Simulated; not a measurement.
# WS2 (fluorite type): from bands to localised orbitals, part 3 of 4

Where do the localised orbitals of WS2 (fluorite type) sit, how far are they spread, and how do the settings change that? The runs, in order: PBE, anion s p, 6×6×6; PBE, anion s p, 4×4×4; PBE, anion s p, 8×8×8; PBE, anion p, 6×6×6; PBE, metal d and anion p, 6×6×6; PBE, metal d and anion p, disentangled, 6×6×6; PBE, metal d, 6×6×6; r2SCAN, anion s p, 6×6×6; r2SCAN, metal d, 6×6×6; r2SCAN, anion p, 6×6×6 (level, trial orbitals, Wannier mesh).

Plane waves, PAW; no spin polarisation; no spin-orbit coupling unless a run is so named. Earlier steps stand in the parts before.

**7. PBE, metal d and anion p, disentangled, 6×6×6**

Input file input.yaml:

```yaml
crystal:
  lattice:
    - [0.0, 2.9311595465, 2.9311595465]
    - [2.9311595465, 0.0, 2.9311595465]
    - [2.9311595465, 2.9311595465, 0.0]
  atoms:
    - { symbol: W, position: [0.0, 0.0, 0.0] }
    - { symbol: S, position: [0.25, 0.25, 0.25] }
    - { symbol: S, position: [0.75, 0.75, 0.75] }
kpoints:
  mp_grid: { grid: [6, 6, 6] }
  band_path:
    path:
      - [[0.0, 0.0, 0.0], [0.5, 1.738346873353e-35, 0.5], [0.625, 0.25, 0.625]]
      - [[0.375, 0.375, 0.75], [0.0, 0.0, 0.0], [0.5, 0.5, 0.5], [0.5, 0.25, 0.75], [0.5, 1.738346873353e-35, 0.5]]
    npoints: 10
hamiltonian:
  xc: pbe
scf:
  occupations: { method: fermi_dirac, width: 0.02 }
  n_extra_bands: 11
output:
  forces: false
  stress: false
  eigenvalues: true
  wannier:
    kmesh: [6, 6, 6]
    projections: [{ species: W, l: d, shell: 5 }, { species: S, l: p, shell: 3 }]
    minimise: true
    write_hr: true
    conv_tol: 1.0e-08
    max_iter: 3000
    disentanglement: { window: [3.17, 22.17], frozen_window: [7.17, 14.17] }
  write_density: true
  write_potential: true
  elf: true
  volumetric_format: npy
```

Run with:

```bash
> dft run input.yaml --threads 4 --pin off --max-ram 3686MiB --backend cpu --events-out ev --progress --plain --runs-dir out
```

Standard output:

```text
Warning: RAYON_NUM_THREADS=4 ignored (pool sized by the plan → 4); use --threads N
scf.n_extra_bands = 11 over 13 filled bands (N_el = 26.0): the run solves 24 bands
Engine: dft, aarch64-unknown-linux-gnu
Pseudopotentials: kind: paw
Pseudopotential: W, paw, valence charge 14, recommended cutoff 420 eV (normal), W.paw
Pseudopotential: S, paw, valence charge 6, recommended cutoff 420 eV (normal), S.paw
Functional definition: PBE
  parameter kappa = 0.804
  parameter beta = 0.06672455060314922
  exchange = pbe_x(kappa = kappa, mu = beta*pi^2/3)
  correlation = pbe_c(beta = beta)
Crystal: 3 atoms, lattice volume = 50.367 Å³
Basis set: ecut = 420 eV, 941 PW (Γ)
Bands: 24, of which v1, the nominal top of the filled ones, is band 13 counted from 1 (12 counted from 0)
Symmetry: 48 space group operations
Space group: Fm-3m (ITA 225), of the structure as read, at distance tolerance 3.7e-5 Å
k-points: 16 of 216
Non-local potential: W, projectors of the file, l = 0: 3, l = 1: 2, l = 2: 2, l = 3: 1
Non-local potential: S, projectors of the file, l = 0: 2, l = 1: 2, l = 2: 2
PAW form: soft (Blöchl's): semilocal exchange-correlation on the pseudo side does not see the compensation charge
PAW one-centre angular grid: W, 590 points (default); XC on 64 Gauss nodes
PAW one-centre angular grid: S, 110 points (default); XC on 64 Gauss nodes
Initial density: superposition of atomic densities (neutral atoms: chi_scale 0, normalization atom), corrected by the library's trained network
Initial wavefunctions: pseudopotential atomic-orbital guess
Functional: x = pbe(κ = 0.804, μ = 0.2195149727645171), c = pbe(β = 0.06672455060314922)
SCF iter   1: F=—  HF=-12188.896024 eV  |F-HF|=—  |Δ(HF+E_count)|=         —  Δρ=7.05e-3  dr2=1.64e-2  ethr=1.77e-3  ⟨swp⟩=5.9  Hψ=2035  notcnv=0  defer=17
preconditioner: auto → LDOS  [metal: Δε(μ)=0.016 eV  Ē_g=12.706 eV  σ=0.020 eV  W_gap=0.19  n_scr=14 (ndim 8)  ℏωp=22.2 eV  f_vac=0.023  D(μ)=5.81/eV (n_scr^D=64)  β→1.0]
SCF iter   2: F=—  HF=-12188.899349 eV  |F-HF|=—  |Δ(HF+E_count)|=   3.33e-3  Δρ=2.31e-3  dr2=3.78e-3  ethr=6.30e-5  ⟨swp⟩=2.4  Hψ=682  notcnv=0  defer=60
SCF iter   3: F=—  HF=-12188.899477 eV  |F-HF|=—  |Δ(HF+E_count)|=   1.28e-4  Δρ=1.13e-3  dr2=5.30e-4  ethr=1.45e-5  ⟨swp⟩=2.6  Hψ=530  notcnv=0  defer=60
SCF iter   4: F=—  HF=-12188.899463 eV  |F-HF|=—  |Δ(HF+E_count)|=   1.40e-5  Δρ=4.60e-4  dr2=1.93e-4  ethr=2.04e-6  ⟨swp⟩=2.7  Hψ=516  notcnv=0  defer=60
SCF iter   5: F=—  HF=-12188.899432 eV  |F-HF|=—  |Δ(HF+E_count)|=   3.06e-5  Δρ=9.04e-5  dr2=5.99e-6  ethr=7.44e-7  ⟨swp⟩=1.9  Hψ=398  notcnv=0  defer=60
SCF iter   6: F=—  HF=-12188.899434 eV  |F-HF|=—  |Δ(HF+E_count)|=   1.88e-6  Δρ=1.97e-5  dr2=3.03e-7  ethr=2.31e-8  ⟨swp⟩=2.0  Hψ=458  notcnv=0  defer=60
SCF iter   7: F=-12188.899434 eV  HF=-12188.899434 eV  |F-HF|=4.15e-9  |Δ(HF+E_count)|=   7.42e-8  Δρ=4.89e-6  dr2=1.20e-8  ethr=3.85e-10  ⟨swp⟩=7.6  Hψ=1464  notcnv=0
SCF 1 converged in 7 iterations: F = -12188.899434 eV  dr2 = 1.20e-8
NSCF: frozen V_eff on 62 k-points
NSCF: frozen V_eff on 19 k-points
the Wannier pass solved 19 of the 216 points of its mesh, and has the states at the others by symmetry: states obtained by the crystal's operations at points that were solved too leave a residual of 2.40e-13 eV (read by the count's bands and the next), within 4.17e-6 eV
NSCF: frozen V_eff on 19 k-points
the Wannier pass solved 19 of the 216 points of its mesh, and has the states at the others by symmetry: states obtained by the crystal's operations at points that were solved too leave a residual of 3.77e-13 eV (read by the count's bands and the next), within 4.17e-6 eV
SCF converged after 7 iterations
Free energy (F): -12188.899434 eV
Harris-Foulkes:  -12188.899434 eV  (|F-HF|=4.15e-9)
Internal energy: -12188.892067 eV  (E = F + TS)
E sigma→0 (E₀):  -12188.895751 eV
Entropy (-TS):   -0.007367 eV (-2.456 meV/atom)
Fermi energy:    12.817425 eV
--- Per-component energies (eV) ---
  E_band       = -151.619175
  E_kinetic    = 665.876978
  E_local      = -1178.151417  (includes V_loc(G=0)·N_el)
  E_nonlocal   = 58.622204
  E_hartree    = 425.662101
  E_xc         = -461.245077
  E_vxc        = -414.023624  (∫ρ·V_xc dr)
  E_paw        = -9763.284658  (= ΣΔE_a)
  E_vpaw       = -135.270029  (= ΣTr[D̂ρ^β])
  E_aug_tail   = -0.000051  (compensation charges beyond the density's cutoff)
  E_ewald      = -1936.372146
  E_smearing   = -0.007367  (= −TS)
  E_closure    = 0.000000  (closes the sum)
  Σ components = -12188.899434   (vs F -12188.899434, Δ=0.00e0)
--- Band table (eV; the first three rows and the last of 16) ---
  k-point 0: bands = ["-61.4491", "-25.6848", "-25.6848", "-25.6848", "-3.0968", "1.7683", "6.3668", "6.3668", "6.3668", "11.7582", "11.7582", "11.9955", "11.9955", "11.9955", "17.4051", "17.4051", "17.4051", "17.7465", "17.7465", "17.7465", "18.2399", "23.0951", "23.0951", "23.6507"]
  k-point 1: bands = ["-61.4490", "-25.6923", "-25.6859", "-25.6859", "-2.7990", "1.1747", "6.5715", "6.5715", "7.2695", "10.5716", "10.5716", "10.9497", "12.9907", "12.9907", "15.3116", "16.7105", "16.7105", "18.9384", "18.9384", "18.9431", "19.9029", "23.1719", "23.1719", "25.4395"]
  k-point 2: bands = ["-61.4488", "-25.7072", "-25.6882", "-25.6882", "-2.0206", "0.1544", "7.0361", "7.0361", "8.6725", "9.2588", "9.7398", "9.7398", "12.8033", "12.8033", "14.4815", "17.0009", "17.0009", "19.5557", "20.6492", "20.6492", "21.0649", "23.6193", "23.6193", "25.8657"]
  k-point 15: bands = ["-61.4486", "-25.7102", "-25.7003", "-25.6954", "-0.8042", "-0.4489", "5.1321", "6.4798", "8.0388", "9.4011", "10.1255", "12.4017", "13.1705", "13.2195", "14.9813", "15.4979", "16.8784", "18.6662", "20.3994", "20.7272", "22.4404", "23.3399", "24.4847", "26.5172"]
Wannier search: line search 1 of at most 3000: gauge-dependent spread (as the search counts it) 1.3904391 Å², largest recent change 2.3e-1 Å² and fall left 8.8e-5 Å² against conv_tol 1.0e-8 Å², 0 stops escaped
```

It took 3.3 s on 4 threads of Arm Neoverse V2, shared host; peak memory 0.41 GiB.

wannier.win, as written (k points left out):

```
! dft wannier90 interface
! projections by site (counted from 0) and shell: 0 5D, 1 3P, 2 3P
! states of the run's bands (counted from 1): 1-22
num_bands = 22
num_wann  = 11
num_iter  = 2000
conv_tol = 1e-8
conv_window = 5
dis_win_min = 3.17
dis_win_max = 22.17
dis_froz_min = 7.17
dis_froz_max = 14.17
dis_num_iter = 10000
guiding_centres = true
write_hr = true

begin unit_cell_cart
Ang
  0.0  2.9311595465  2.9311595465
  2.9311595465  0.0  2.9311595465
  2.9311595465  2.9311595465  0.0
end unit_cell_cart

begin atoms_frac
W  0.0  0.0  0.0
S  0.25  0.25  0.25
S  0.75  0.75  0.75
end atoms_frac

mp_grid = 6 6 6
```

The windows are typed on the program's own energy scale, on which the last band filled by count tops at 13.19 eV (the bands overlap, so it is not filled everywhere).

The head of wannier.spreads.toml:

```toml
omega_i_ang2 = 18.450629660227815
omega_d_ang2 = 0.005993136589423982
omega_od_ang2 = 1.3416674603365266
omega_total_ang2 = 19.798290257153766
least_projectability = 0.44827820507605687
b_vectors_match_mmn = true
n_iter = 48
converged = true
rejected_fitted_steps = 0
dis_converged = true
dis_n_iter = 69
dis_n_moved = 0
dis_level_miss = 0.0012345759240502863
```

The functions (centres in Å, on-site energies from the highest level of the last filled band):

| n | x | y | z | spread (Å²) | on-site (eV) | nearest atoms | distance (Å) |
| --- | --- | --- | --- | --- | --- | --- | --- |
| 1 | 0.000 | 0.000 | 0.000 | 1.976 | -0.664 | W1 | 0.00 |
| 2 | 0.000 | 0.000 | 0.000 | 1.780 | 0.507 | W1 | 0.00 |
| 3 | 0.000 | 0.000 | 0.000 | 1.780 | 0.506 | W1 | 0.00 |
| 4 | 0.000 | 0.000 | 0.000 | 1.891 | -0.151 | W1 | 0.00 |
| 5 | 0.000 | 0.000 | 0.000 | 1.890 | -0.150 | W1 | 0.00 |
| 6 | 1.486 | 1.505 | 1.445 | 1.747 | -3.177 | S2 | 0.05 |
| 7 | 1.426 | 1.445 | 1.445 | 1.747 | -3.177 | S2 | 0.05 |
| 8 | 1.486 | 1.445 | 1.506 | 1.747 | -3.178 | S2 | 0.05 |
| 9 | 4.437 | 4.417 | 4.417 | 1.747 | -3.177 | S3 | 0.05 |
| 10 | 4.376 | 4.357 | 4.417 | 1.747 | -3.177 | S3 | 0.05 |
| 11 | 4.377 | 4.417 | 4.357 | 1.747 | -3.178 | S3 | 0.05 |

The largest hoppings ⟨m, 0|H|n, R⟩, one of each Hermitian pair (signs follow the phases of the functions):

| m | n | R | distance (Å) | t (eV) |
| --- | --- | --- | --- | --- |
| 2 | 7 | 0 0 0 | 2.49 | 1.809 |
| 9 | 2 | 1 1 1 | 2.49 | -1.809 |
| 6 | 3 | 0 0 1 | 2.49 | -1.808 |
| 10 | 3 | 1 1 0 | 2.49 | -1.808 |
| 8 | 4 | 0 1 0 | 2.49 | 1.143 |
| 11 | 4 | 1 0 1 | 2.49 | -1.143 |
| 11 | 5 | 1 0 1 | 2.49 | 1.142 |
| 8 | 5 | 0 1 0 | 2.49 | -1.142 |

Interpolated bands at the corners of the path, eV from the highest level of the last filled band (the lowest 3 left out):

| point | e4 | e5 | e6 | e7 | e8 | e9 | e10 | e11 |
| --- | --- | --- | --- | --- | --- | --- | --- | --- |
| Γ | -1.43 | -1.43 | -1.19 | -1.19 | -1.19 | 4.56 | 4.56 | 4.56 |
| X | -3.11 | -3.11 | -1.65 | -0.14 | 0.31 | 1.77 | 3.28 | 3.28 |
| U | -3.89 | -2.92 | -0.71 | -0.43 | -0.02 | 1.87 | 2.92 | 3.22 |
| K | -3.89 | -2.92 | -0.71 | -0.43 | -0.02 | 1.87 | 2.92 | 3.22 |
| Γ | -1.43 | -1.43 | -1.19 | -1.19 | -1.19 | 4.56 | 4.56 | 4.56 |
| L | -3.71 | -3.68 | -3.68 | -0.82 | -0.82 | 1.58 | 4.18 | 4.18 |
| W | -4.46 | -3.04 | -0.56 | -0.05 | 0.09 | 1.93 | 1.93 | 3.79 |
| X | -3.11 | -3.11 | -1.65 | -0.14 | 0.31 | 1.77 | 3.28 | 3.28 |

Along the path each interpolated band stays within 0.04, 0.01, 0.01, 0.01, 0.01, 0.01, 0.01, 0.01, 0.98, 0.79, 0.64 eV of the nearest computed level, from the lowest band up; bands outside the frozen window needn't match, and between the mesh's points a coarse mesh lets the others stray too.

**8. PBE, metal d, 6×6×6**

input.yaml: that of step 7 with these lines changed.

```diff
@@ -20,3 +20,3 @@
   occupations: { method: fermi_dirac, width: 0.02 }
-  n_extra_bands: 11
+  n_extra_bands: 6
 output:
@@ -27,3 +27,3 @@
     kmesh: [6, 6, 6]
-    projections: [{ species: W, l: d, shell: 5 }, { species: S, l: p, shell: 3 }]
+    projections: [{ species: W, l: d, shell: 5 }]
     minimise: true
@@ -32,6 +32 @@
     max_iter: 3000
-    disentanglement: { window: [3.17, 22.17], frozen_window: [7.17, 14.17] }
-  write_density: true
-  write_potential: true
-  elf: true
-  volumetric_format: npy
```

Run with:

```bash
> dft run input.yaml --threads 4 --pin off --max-ram 3686MiB --backend cpu --events-out ev --progress --plain --runs-dir out
```

Standard output, shortened:

```text
Warning: RAYON_NUM_THREADS=4 ignored (pool sized by the plan → 4); use --threads N
scf.n_extra_bands = 6 over 13 filled bands (N_el = 26.0): the run solves 19 bands
[...]
[... 4 set-up lines as earlier in the session ...]
[...]
Crystal: 3 atoms, lattice volume = 50.367 Å³
[...]
Fermi energy:    12.817427 eV
[...]
--- Band table (eV; the first three rows and the last of 16) ---
  k-point 0: bands = ["-61.4491", "-25.6848", "-25.6848", "-25.6848", "-3.0968", "1.7683", "6.3668", "6.3668", "6.3668", "11.7582", "11.7582", "11.9955", "11.9955", "11.9955", "17.4051", "17.4051", "17.4051", "17.7465", "17.7465"]
[...]
Wannier search: line search 1 of at most 3000: gauge-dependent spread (as the search counts it) 0.5606414 Å², largest recent change 7.9e-2 Å² and fall left 6.2e-5 Å² against conv_tol 1.0e-8 Å², 0 stops escaped
```

It took 1.6 s on 4 threads of Arm Neoverse V2, shared host; peak memory 0.37 GiB.

wannier.win, as written (k points left out):

```
! dft wannier90 interface
! projections by site (counted from 0) and shell: 0 5D
! states of the run's bands (counted from 1): combinations of 7-17
! their least projectability: 0.4607
num_bands = 5
num_wann  = 5
num_iter  = 2000
conv_tol = 1e-8
conv_window = 5
guiding_centres = true
write_hr = true

begin unit_cell_cart
Ang
  0.0  2.9311595465  2.9311595465
  2.9311595465  0.0  2.9311595465
  2.9311595465  2.9311595465  0.0
end unit_cell_cart

begin atoms_frac
W  0.0  0.0  0.0
S  0.25  0.25  0.25
S  0.75  0.75  0.75
end atoms_frac

mp_grid = 6 6 6
```

wannier.win names the bands that the functions span: combinations of 7-17 (counted from 1; 13 are filled by count, though the bands overlap). Combinations are drawn from entangled bands, so such a model needn't follow any one band.

The head of wannier.spreads.toml:

```toml
omega_i_ang2 = 20.025629923746596
omega_d_ang2 = 0.0000000000000000004794046362243592
omega_od_ang2 = 0.5605614770219978
omega_total_ang2 = 20.586191400768595
least_projectability = 0.4607477641302785
b_vectors_match_mmn = true
n_iter = 8
converged = true
rejected_fitted_steps = 0
```

The functions (centres in Å, on-site energies from the highest level of the last filled band):

| n | x | y | z | spread (Å²) | on-site (eV) | nearest atoms | distance (Å) |
| --- | --- | --- | --- | --- | --- | --- | --- |
| 1 | 0.000 | 0.000 | 0.000 | 3.290 | -1.178 | W1 | 0.00 |
| 2 | 0.000 | 0.000 | 0.000 | 4.669 | -2.048 | W1 | 0.00 |
| 3 | 0.000 | 0.000 | 0.000 | 4.669 | -2.048 | W1 | 0.00 |
| 4 | 0.000 | 0.000 | 0.000 | 3.290 | -1.179 | W1 | 0.00 |
| 5 | 0.000 | 0.000 | 0.000 | 4.669 | -2.048 | W1 | 0.00 |

The largest hoppings ⟨m, 0|H|n, R⟩, one of each Hermitian pair (signs follow the phases of the functions):

| m | n | R | distance (Å) | t (eV) |
| --- | --- | --- | --- | --- |
| 2 | 2 | 1 -1 0 | 4.15 | -0.605 |
| 2 | 2 | 0 0 1 | 4.15 | -0.605 |
| 3 | 3 | 1 -1 0 | 4.15 | -0.605 |
| 3 | 3 | 0 0 1 | 4.15 | -0.605 |
| 2 | 2 | 1 0 0 | 4.15 | -0.605 |
| 3 | 3 | 1 0 -1 | 4.15 | -0.605 |
| 3 | 3 | 0 1 0 | 4.15 | -0.605 |
| 2 | 2 | 0 1 -1 | 4.15 | -0.605 |
| 5 | 5 | 1 0 0 | 4.15 | -0.605 |
| 5 | 5 | 0 1 -1 | 4.15 | -0.605 |
| 5 | 5 | 0 1 0 | 4.15 | -0.605 |
| 5 | 5 | 1 0 -1 | 4.15 | -0.605 |
| 3 | 2 | 0 0 1 | 4.15 | -0.506 |
| 2 | 3 | 1 -1 0 | 4.15 | 0.506 |

Interpolated bands at the corners of the path, eV from the highest level of the last filled band:

| point | e1 | e2 | e3 | e4 | e5 |
| --- | --- | --- | --- | --- | --- |
| Γ | -6.82 | -6.82 | -6.82 | -1.43 | -1.43 |
| X | -3.11 | -2.73 | -2.73 | -0.14 | 1.77 |
| U | -2.88 | -1.59 | -0.73 | 0.08 | 1.31 |
| K | -2.88 | -1.59 | -0.73 | 0.08 | 1.31 |
| Γ | -6.82 | -6.82 | -6.82 | -1.43 | -1.43 |
| L | -5.04 | -5.04 | -0.82 | -0.82 | 1.57 |
| W | -2.78 | -0.55 | -0.42 | 0.47 | 0.47 |
| X | -3.11 | -2.73 | -2.73 | -0.14 | 1.77 |

Along the path each interpolated band stays within 0.83, 1.05, 1.20, 1.06, 1.44 eV of the nearest computed level, from the lowest band up.

Misses of an eV or more mean that the model does not follow those bands.

**9. r2SCAN, anion s p, 6×6×6**

input.yaml: that of step 8 with these lines changed.

```diff
@@ -17,3 +17,3 @@
 hamiltonian:
-  xc: pbe
+  xc: r2scan
 scf:
@@ -27,3 +27,3 @@
     kmesh: [6, 6, 6]
-    projections: [{ species: W, l: d, shell: 5 }]
+    projections: [{ species: S, l: s, shell: 3 }, { species: S, l: p, shell: 3 }]
     minimise: true
@@ -32 +32,5 @@
     max_iter: 3000
+  write_density: true
+  write_potential: true
+  elf: true
+  volumetric_format: npy
```

Run with:

```bash
> dft run input.yaml --threads 4 --pin off --max-ram 3686MiB --backend cpu --events-out ev --progress --plain --runs-dir out
```

Standard output, shortened:

```text
Warning: RAYON_NUM_THREADS=4 ignored (pool sized by the plan → 4); use --threads N
scf.n_extra_bands = 6 over 13 filled bands (N_el = 26.0): the run solves 19 bands
[...]
[... 1 set-up line as earlier in the session ...]
Pseudopotential: W, paw, valence charge 14, recommended cutoff 500 eV (meta_gga), W.paw
Pseudopotential: S, paw, valence charge 6, recommended cutoff 500 eV (meta_gga), S.paw
Functional definition: r2SCAN
[...]
Crystal: 3 atoms, lattice volume = 50.367 Å³
[...]
Fermi energy:    12.749480 eV
[...]
--- Band table (eV; the first three rows and the last of 16) ---
  k-point 0: bands = ["-63.5015", "-27.0980", "-27.0980", "-27.0980", "-3.9423", "1.1448", "5.9658", "5.9658", "5.9658", "11.6790", "11.6790", "11.8068", "11.8068", "11.8068", "17.6235", "17.6235", "17.6235", "17.8744", "17.8744"]
[...]
Wannier search: line search 1 of at most 3000: gauge-dependent spread (as the search counts it) 5.2297492 Å², largest recent change 4.3e-1 Å² and fall left 3.3e-4 Å² against conv_tol 1.0e-8 Å², 0 stops escaped
```

It took 3.3 s on 4 threads of Arm Neoverse V2, shared host; peak memory 0.48 GiB.

wannier.win names the bands that the functions span: 5-6, combinations of 7-14 (counted from 1; 13 are filled by count, though the bands overlap). Combinations are drawn from entangled bands, so such a model needn't follow any one band.

The head of wannier.spreads.toml:

```toml
omega_i_ang2 = 13.251692822721594
omega_d_ang2 = 0.012410753922018937
omega_od_ang2 = 1.4937508993417168
omega_total_ang2 = 14.75785447598533
least_projectability = 0.5826472982985186
b_vectors_match_mmn = true
n_iter = 22
converged = true
rejected_fitted_steps = 0
```

The functions (centres in Å, on-site energies from the highest level of the last filled band):

| n | x | y | z | spread (Å²) | on-site (eV) | nearest atoms | distance (Å) |
| --- | --- | --- | --- | --- | --- | --- | --- |
| 1 | 1.878 | 1.878 | 1.053 | 1.845 | -7.204 | S2 | 0.71 |
| 2 | 3.984 | 4.809 | 3.984 | 1.845 | -7.204 | S3 | 0.71 |
| 3 | 1.053 | 1.878 | 1.878 | 1.845 | -7.204 | S2 | 0.71 |
| 4 | 1.053 | 1.053 | 1.053 | 1.845 | -7.204 | S2 | 0.71 |
| 5 | 1.878 | 1.053 | 1.878 | 1.845 | -7.204 | S2 | 0.71 |
| 6 | 4.809 | 4.809 | 4.809 | 1.845 | -7.204 | S3 | 0.71 |
| 7 | 4.809 | 3.984 | 3.984 | 1.845 | -7.204 | S3 | 0.71 |
| 8 | 3.984 | 3.984 | 4.809 | 1.845 | -7.204 | S3 | 0.71 |

Along the path each interpolated band stays within 0.00, 0.00, 0.02, 0.02, 0.03, 0.34, 0.24, 0.08 eV of the nearest computed level, from the lowest band up.

[end of part 3 of 4]
